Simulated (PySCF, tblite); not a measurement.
# C₆H₈BClF₂: geometry, infrared bands and NMR shifts

Wanted: the infrared bands and NMR shifts of C₆H₈BClF₂ (`C=C=C(CCl)[C@H](C)B(F)F`), by calculation.

The runs use tblite 0.8.0 and PySCF 2.14.0, with density-fitted response routines of our own; the level of theory stands in each step. All values are computed, except where a source is named. Atoms are numbered from 0 throughout.

**1. The starting structure**

18 atoms, charge 0, multiplicity 1; geometry from: force field or distance geometry start.

Bonds of the start (Å): C0–C1 1.30, C1–C2 1.32, C2–C3 1.48, C3–Cl4 1.79, C2–C5 1.53, C5–C6 1.53, C5–B7 1.61, B7–F8 1.44, B7–F9 1.44, C0–H10 1.09, C0–H11 1.07, C3–H12 1.11, C3–H13 1.11, C5–H14 1.11, C6–H15 1.12, C6–H16 1.11, C6–H17 1.10.

**2. Optimising the geometry with GFN2-xTB**

The job: settings as JSON, then the geometry in Å.

```
{"job": {"kind": "relax", "xc": "GFN2-xTB", "basis": "xTB"}, "charge": 0, "multiplicity": 1}
C      2.176500     0.614700    -1.399900
C      1.318000     0.106500    -0.562500
C      0.478200    -0.419300     0.302600
C      0.924900    -1.503000     1.213800
Cl     0.841900    -0.963000     2.922700
C     -0.981100     0.039500     0.319300
C     -1.653500    -0.160400    -1.041600
B     -1.087800     1.569900     0.804600
F     -1.748700     1.878900     2.047100
F     -0.524600     2.625700     0.009100
H      1.842900     1.394700    -2.078000
H      3.186800     0.263800    -1.421400
H      1.968300    -1.813800     1.016500
H      0.278600    -2.401100     1.091000
H     -1.537300    -0.562300     1.066700
H     -2.735100     0.100100    -0.961100
H     -1.575700    -1.225800    -1.339500
H     -1.180900     0.461200    -1.821200
```

Launch:

```bash
> OMP_NUM_THREADS=1 python probes_run.py task.json out
```

The driver reads the jobs from task.json and runs them one after another.

Standard output:

```text
step      E/eV     max force
  0    -873.32118    3.506
  1    -873.69993    2.281
  2    -873.81794    3.009
  3    -873.94729    1.166
  4    -874.05558    1.379
  5    -874.14093    6.717
  6    -874.42276    3.081
  7    -874.63865    1.607
  8    -875.07184    1.463
  9    -875.29687    1.917
 10    -875.47484    1.551
 11    -875.80814    0.920
 12    -875.96992    0.937
 13    -876.09588    1.316
 14    -876.16232    0.936
 15    -876.21480    0.496
 16    -876.20970    1.081
 17    -876.26861    0.735
 18    -876.28792    0.444
 19    -876.31343    0.313
 20    -876.32011    0.267
 21    -876.33164    0.260
 22    -876.33822    0.210
 23    -876.34270    0.202
 24    -876.34547    0.151
 25    -876.34753    0.100
 26    -876.34887    0.099
 27    -876.34973    0.068
 28    -876.35034    0.062
 29    -876.35089    0.054
 30    -876.35137    0.070
 31    -876.35178    0.071
 32    -876.35218    0.061
 33    -876.35264    0.065
 34    -876.35314    0.056
 35    -876.35367    0.076
 36    -876.35419    0.069
 37    -876.35470    0.052
 38    -876.35516    0.046
 39    -876.35557    0.058
 40    -876.35597    0.065
 41    -876.35637    0.050
 42    -876.35674    0.044
 43    -876.35705    0.039
 44    -876.35732    0.043
 45    -876.35757    0.043
 46    -876.35779    0.034
 47    -876.35797    0.038
 48    -876.35816    0.036
 49    -876.35839    0.041
 50    -876.35864    0.048
 51    -876.35884    0.032
 52    -876.35896    0.027
 53    -876.35903    0.022
 54    -876.35910    0.023
 55    -876.35917    0.020
 56    -876.35923    0.014
 57    -876.35926    0.015
 58    -876.35929    0.016
 59    -876.35933    0.019
 60    -876.35938    0.016
 61    -876.35943    0.015
 62    -876.35946    0.017
 63    -876.35951    0.018
 64    -876.35958    0.023
 65    -876.35968    0.022
 66    -876.35977    0.019
 67    -876.35984    0.020
 68    -876.35988    0.018
 69    -876.35992    0.015
 70    -876.35997    0.018
 71    -876.36002    0.022
 72    -876.36008    0.022
 73    -876.36016    0.026
 74    -876.36031    0.030
 75    -876.36052    0.028
 76    -876.36074    0.026
 77    -876.36088    0.029
 78    -876.36098    0.028
 79    -876.36107    0.024
 80    -876.36116    0.023
 81    -876.36124    0.025
 82    -876.36132    0.027
 83    -876.36143    0.031
 84    -876.36163    0.037
 85    -876.36194    0.045
 86    -876.36229    0.051
 87    -876.36263    0.045
 88    -876.36293    0.049
 89    -876.36316    0.072
 90    -876.36344    0.040
 91    -876.36368    0.027
 92    -876.36379    0.020
 93    -876.36386    0.018
 94    -876.36393    0.016
 95    -876.36400    0.016
 96    -876.36405    0.020
 97    -876.36413    0.025
 98    -876.36424    0.024
 99    -876.36438    0.025
100    -876.36454    0.034
101    -876.36471    0.044
102    -876.36491    0.046
103    -876.36513    0.035
104    -876.36532    0.033
105    -876.36546    0.026
106    -876.36556    0.022
107    -876.36566    0.026
108    -876.36575    0.018
109    -876.36581    0.019
110    -876.36584    0.019
111    -876.36588    0.018
112    -876.36596    0.020
113    -876.36608    0.021
114    -876.36623    0.025
115    -876.36638    0.032
116    -876.36655    0.033
117    -876.36678    0.038
118    -876.36709    0.044
119    -876.36741    0.046
120    -876.36763    0.030
121    -876.36778    0.030
122    -876.36791    0.029
123    -876.36807    0.032
124    -876.36823    0.028
125    -876.36833    0.038
126    -876.36839    0.020
127    -876.36845    0.022
128    -876.36856    0.027
129    -876.36869    0.029
130    -876.36887    0.031
131    -876.36909    0.039
132    -876.36942    0.053
133    -876.36999    0.071
134    -876.37108    0.134
135    -876.37237    0.314
136    -876.37439    0.197
137    -876.38175    0.209
138    -876.38571    0.953
139    -876.38683    0.580
140    -876.36776    0.542
141    -876.39948    0.408
142    -876.39722    1.013
143    -876.42397    0.383
144    -876.43266    0.388
145    -876.44692    0.234
146    -876.45333    0.538
147    -876.45165    0.432
148    -876.46185    0.272
149    -876.46403    0.144
150    -876.46727    0.121
151    -876.46969    0.125
152    -876.47462    0.160
153    -876.47958    0.229
154    -876.48284    0.189
155    -876.48613    0.164
156    -876.49014    0.166
157    -876.49437    0.160
158    -876.49758    0.228
159    -876.50197    0.153
160    -876.50604    0.141
161    -876.50780    0.159
162    -876.51011    0.093
163    -876.51198    0.091
164    -876.51306    0.099
165    -876.51375    0.100
166    -876.51447    0.055
167    -876.51544    0.068
168    -876.51627    0.103
169    -876.51748    0.087
170    -876.51862    0.088
171    -876.52000    0.095
172    -876.52158    0.116
173    -876.52329    0.151
174    -876.52464    0.107
175    -876.52572    0.107
176    -876.52677    0.097
177    -876.52812    0.090
178    -876.52937    0.121
179    -876.53037    0.116
180    -876.53118    0.103
181    -876.53186    0.100
182    -876.53240    0.084
183    -876.53289    0.081
184    -876.53343    0.070
185    -876.53398    0.050
186    -876.53432    0.040
187    -876.53458    0.034
188    -876.53476    0.033
189    -876.53491    0.032
190    -876.53503    0.031
191    -876.53513    0.027
192    -876.53523    0.020
193    -876.53530    0.017
194    -876.53533    0.015
195    -876.53535    0.010
```

The steps of the relaxation: (not every step is listed)

```
step  energy from step 0 (eV)  largest force (eV/Å)
   0                   0.0000                3.5063
   1                  -0.3787                2.2810
   2                  -0.4968                3.0089
   3                  -0.6261                1.1656
   4                  -0.7344                1.3791
   5                  -0.8197                6.7173
   6                  -1.1016                3.0814
   7                  -1.3175                1.6072
   8                  -1.7507                1.4627
  26                  -3.0277                0.0992
  44                  -3.0361                0.0427
  62                  -3.0383                0.0169
  80                  -3.0400                0.0229
  98                  -3.0431                0.0245
 116                  -3.0454                0.0334
 134                  -3.0499                0.1343
 152                  -3.1534                0.1605
 170                  -3.1974                0.0881
 188                  -3.2136                0.0330
 190                  -3.2138                0.0306
 191                  -3.2139                0.0271
 192                  -3.2140                0.0195
 193                  -3.2141                0.0167
 194                  -3.2142                0.0154
 195                  -3.2142                0.0097
```

Close pairs (by a distance rule), those that changed most:

```
  bond  before (Å)  after (Å)  change (Å)
 B7–F8       1.441      1.334      -0.107
 B7–F9       1.437      1.332      -0.105
C6–H15       1.115      1.087      -0.028
C3–H13       1.113      1.091      -0.022
C6–H16       1.109      1.088      -0.021
C3–H12       1.106      1.088      -0.018
 C2–C5       1.530      1.513      -0.017
C6–H17       1.103      1.087      -0.016
```

The end geometry stands in the next job.

**3. Harmonic vibrations with GFN2-xTB**

The job: settings as JSON, then the geometry in Å.

```
{"job": {"kind": "ir", "xc": "GFN2-xTB", "basis": "xTB"}, "charge": 0, "multiplicity": 1}
C      2.060761    -0.082048    -1.890779
C      1.295475    -0.266539    -0.864537
C      0.512384    -0.481743     0.151721
C      1.029955    -1.035452     1.444519
Cl     0.492749     0.067408     2.761775
C     -0.957203    -0.126546     0.195480
C     -1.438982     0.472895    -1.130054
B     -1.228816     0.889662     1.422797
F     -2.257984     0.693757     2.248519
F     -0.839069     2.161579     1.351765
H      2.217150    -0.849577    -2.632578
H      2.578382     0.850806    -2.049235
H      2.116714    -1.087754     1.474758
H      0.594260    -2.010704     1.668112
H     -1.513479    -1.054597     0.378995
H     -2.503396     0.687447    -1.077413
H     -1.259041    -0.221119    -1.948311
H     -0.908621     1.398844    -1.337184
```

Standard output:

```text
mode    cm-1     km/mol
  1      37.0      0.48
  2      67.8      2.23
  3     125.9      1.46
  4     146.0     31.74
  5     166.7      3.26
  6     181.9      1.69
  7     214.8      5.01
  8     228.3     12.80
  9     240.4      3.08
 10     269.4      8.49
 11     319.5      3.08
 12     398.8     20.89
 13     425.8     17.28
 14     507.1    228.21
 15     525.6      9.58
 16     552.5      2.85
 17     607.0      2.33
 18     701.2      1.04
 19     720.0     42.58
 20     798.1      2.09
 21     865.2     36.39
 22     898.2      3.20
 23     962.8      2.47
 24    1002.9     20.98
 25    1047.4     18.49
 26    1083.5      9.84
 27    1102.0     10.99
 28    1149.1    182.37
 29    1161.8     15.81
 30    1203.0     55.40
 31    1205.2    228.72
 32    1248.7    177.43
 33    1292.1     12.66
 34    1312.0      2.20
 35    1407.9      0.91
 36    1418.8      2.41
 37    1449.0      7.81
 38    1492.1      4.66
 39    1497.7      6.15
 40    2087.3     89.61
 41    2909.7     38.81
 42    2960.7      6.70
 43    3006.0      3.77
 44    3025.9     30.12
 45    3042.3     26.69
 46    3047.9     15.08
 47    3069.7     17.12
 48    3077.6      9.58
```

The strongest bands and the atoms that carry them (share of the mass-weighted mode):

```
cm⁻¹  km/mol                                atoms
 507   228.2                              B7 59 %
 720    42.6                     C5 35 %, F9 19 %
1149   182.4  B7 34 %, H14 27 %, F8 14 %, C2 13 %
1203    55.4                   H13 42 %, H12 31 %
1205   228.7            B7 50 %, F9 15 %, C5 14 %
1249   177.4           H14 36 %, B7 31 %, C5 18 %
2087    89.6            C1 66 %, C2 18 %, C0 15 %
2910    38.8                             H14 93 %
```

**4. Shielding tensors: PBE0/pcSseg-1**

Same as in step 3 but for these lines:

```diff
@@ -1,2 +1,2 @@
-{"job": {"kind": "ir", "xc": "GFN2-xTB", "basis": "xTB"}, "charge": 0, "multiplicity": 1}
+{"job": {"kind": "nmr", "xc": "PBE0", "basis": "pcSseg-1"}, "charge": 0, "multiplicity": 1}
 C      2.060761    -0.082048    -1.890779
```

With the program's defaults for keys left out, this is: GIAO PBE0/pcSseg-1 NMR shielding, non-relativistic, gas phase.

Standard output:

```text
coarse grid: 16360 points
cycle   1  E = -917.3742222504  dE =  1.322e+00  |g| = 7.067e-01  |ddm| = 4.147e+00
cycle   2  E = -917.3144695632  dE =  5.975e-02  |g| = 9.711e-01  |ddm| = 1.274e+00
cycle   3  E = -917.4651853016  dE = -1.507e-01  |g| = 8.530e-02  |ddm| = 7.872e-01
cycle   4  E = -917.4664398383  dE = -1.255e-03  |g| = 4.767e-02  |ddm| = 1.321e-01
cycle   5  E = -917.4669700735  dE = -5.302e-04  |g| = 1.419e-02  |ddm| = 6.547e-02
cycle   6  E = -917.4670159992  dE = -4.593e-05  |g| = 3.219e-03  |ddm| = 1.453e-02
cycle   7  E = -917.4670182756  dE = -2.276e-06  |g| = 9.712e-04  |ddm| = 3.674e-03
final grid: 156392 points
cycle   8  E = -917.5338109924  dE = -7.538e-05  |g| = 8.208e-03  |ddm| = 5.271e-02
cycle   9  E = -917.5338079835  dE =  3.009e-06  |g| = 8.723e-03  |ddm| = 1.615e-02
cycle  10  E = -917.5338266340  dE = -1.865e-05  |g| = 1.276e-03  |ddm| = 9.392e-03
cycle  11  E = -917.5338269608  dE = -3.267e-07  |g| = 4.821e-04  |ddm| = 1.846e-03
cycle  12  E = -917.5338270176  dE = -5.680e-08  |g| = 1.078e-04  |ddm| = 5.578e-04
cycle  13  E = -917.5338270203  dE = -2.733e-09  |g| = 2.585e-05  |ddm| = 1.522e-04
cycle  14  E = -917.5338270205  dE = -1.503e-10  |g| = 8.729e-06  |ddm| = 3.910e-05
converged SCF energy = -917.5338270205

GIAO shielding tensors (ppm)
atom      isotropic    diamagn.    paramagn.     s11        s22        s33       span
  0 C      102.392     264.236    -161.844     10.239    126.167    170.770    160.531
  1 C      -29.210     259.576    -288.786    -62.477    -28.354      3.201     65.679
  2 C       74.143     264.580    -190.438      3.346     80.446    138.635    135.289
  3 C      127.454     244.931    -117.477     90.825    132.569    158.968     68.143
  4 Cl     771.814    1147.420    -375.607    636.925    780.196    898.321    261.396
  5 C      159.126     252.746     -93.620    154.082    157.281    166.014     11.932
  6 C      172.740     247.319     -74.580    165.688    168.657    183.873     18.186
  7 B       78.538     191.063    -112.525     56.876     86.641     92.096     35.220
  8 F      264.444     464.736    -200.291    153.442    290.989    348.903    195.461
  9 F      272.724     469.373    -196.649    151.793    291.019    375.361    223.567
 10 H       26.434      29.916      -3.483     24.275     24.467     30.559      6.285
 11 H       26.383      30.901      -4.518     24.297     24.366     30.486      6.190
 12 H       27.274      29.343      -2.069     21.903     26.405     33.514     11.612
 13 H       27.162      28.579      -1.417     22.011     25.892     33.584     11.573
 14 H       30.125      32.061      -1.936     26.211     28.864     35.300      9.089
 15 H       30.509      28.703       1.807     25.459     28.487     37.581     12.122
 16 H       30.486      30.958      -0.472     25.871     28.251     37.335     11.464
 17 H       30.657      31.316      -0.659     27.294     28.373     36.305      9.011
```

Wall time 84 s (1 thread of Arm Neoverse N1, shared host); peak memory 1 GiB.

The references, computed at this level on geometries of the same kind, shield at (ppm): 1H TMS 31.72, 13C TMS 186.9, 19F CFCl3 170.9, 11B BF3·OEt2 100.1, 35Cl HCl 950. Their shielding less the atom's gives the shift. The references are single molecules in the gas phase, so shifts against H2O, NH3, PH3, H3PO4 or CFCl3 are not on the usual liquid scales and can be off by tens of ppm. Atoms listed in one row are averaged.

```
        atoms                                              environment  σ (ppm)  δ (ppm)  δ scaled to CDCl3
           C1                              central carbon of an allene    -29.2    216.1              209.0
           C2                terminal carbon of a cumulated C=C=C unit     74.1    112.8              108.2
           C0                terminal carbon of a cumulated C=C=C unit    102.4     84.5               80.6
           C3                             allylic sp3 CH2 bonded to Cl    127.5     59.5               56.1
           C5                               allylic sp3 CH bonded to B    159.1     27.8               25.2
           C6                                            methyl carbon    172.7     14.2               11.9
     H10, H11  hydrogen on a terminal carbon of a cumulated C=C=C unit    26.41     5.31               5.11
          H13              hydrogen on an allylic sp3 CH2 bonded to Cl    27.16     4.55               4.40
          H12              hydrogen on an allylic sp3 CH2 bonded to Cl    27.27     4.44               4.29
          H14                hydrogen on an allylic sp3 CH bonded to B    30.13     1.59               1.61
H15, H16, H17                              hydrogen on a methyl carbon    30.55     1.17               1.20
          Cl4                                     chlorine bonded to C      772      178                  –
           B7                                   boron bonded to C, 2 F     78.5     21.5                  –
       F8, F9                                     fluorine bonded to B    268.6    -97.6                  –
```

The scaled column applies a straight-line fit of computed shieldings to shifts measured in CDCl3, with any fitted terms for Cl, Br or S neighbours, and one for carbons that bear F (root-mean-square error 0.16 ppm for H, 1.9 ppm for C).

Charges from the same density, by scheme (e):

```
 atoms  Mulliken    IAO  Hirshfeld  ESP fit
    C0     -0.12  -0.35      -0.10    -0.54
    C1     -0.04   0.01       0.01     0.11
    C2     -0.39  -0.04      -0.02     0.06
    C3     -0.06  -0.23      -0.02    -0.50
   Cl4     -0.14   0.05       0.06    -0.03
    C5     -0.42  -0.28      -0.10    -0.18
    C6     -0.22  -0.41      -0.12    -0.49
    B7      0.83   0.63       0.23     0.73
F8, F9     -0.31  -0.34      -0.17    -0.33
```

Mayer bond orders: C0–C1 2.13, C1–C2 1.83, C2–C3 1.04, C3–Cl4 0.92, C2–C5 1.01, C5–C6 1.08, C5–B7 0.85, B7–F8 1.08, B7–F9 1.08.

**5. What came out**

```
                                                                 quantity                                     value
                                strongest single infrared mode (GFN2-xTB)                     1205 cm⁻¹, 229 km/mol
                                             zero-point energy (GFN2-xTB)                             80.4 kcal/mol
                                   13C shifts against TMS (PBE0/pcSseg-1)  216.1, 112.8, 84.5, 59.5, 27.8, 14.2 ppm
   1H shifts against TMS (PBE0/pcSseg-1, means over atoms taken as alike)          5.31, 4.55, 4.44, 1.59, 1.17 ppm
                                  35Cl shifts against HCl (PBE0/pcSseg-1)                                   178 ppm
                              11B shifts against BF3·OEt2 (PBE0/pcSseg-1)                                  21.5 ppm
19F shifts against CFCl3 (PBE0/pcSseg-1, means over atoms taken as alike)                                 -97.6 ppm
```

**Reading.** Relaxing lowered the energy by 3.214 eV in 195 steps; the close pair that moved most is B7–F8, from 1.441 to 1.334 Å. No mode is imaginary among the 48: a minimum at this level. Unscaled tight-binding wavenumbers are off by several per cent, some by more. Its intensities can rank the bands wrongly. The most deshielded carbon is C1 (central carbon of an allene), at 216.1 ppm: the central sp carbon of an allene is among the most deshielded carbons of hydrocarbons. H10, H11 (mean) (hydrogen on a terminal carbon of a cumulated C=C=C unit) lies farthest downfield among hydrogen, at 5.31 ppm; a vinylic proton, deshielded by the sp2 carbon and the C=C anisotropy. At PBE0/pcSseg-1: The widest tensor belongs to Cl4: span 261 ppm, with a paramagnetic part of -376 ppm.
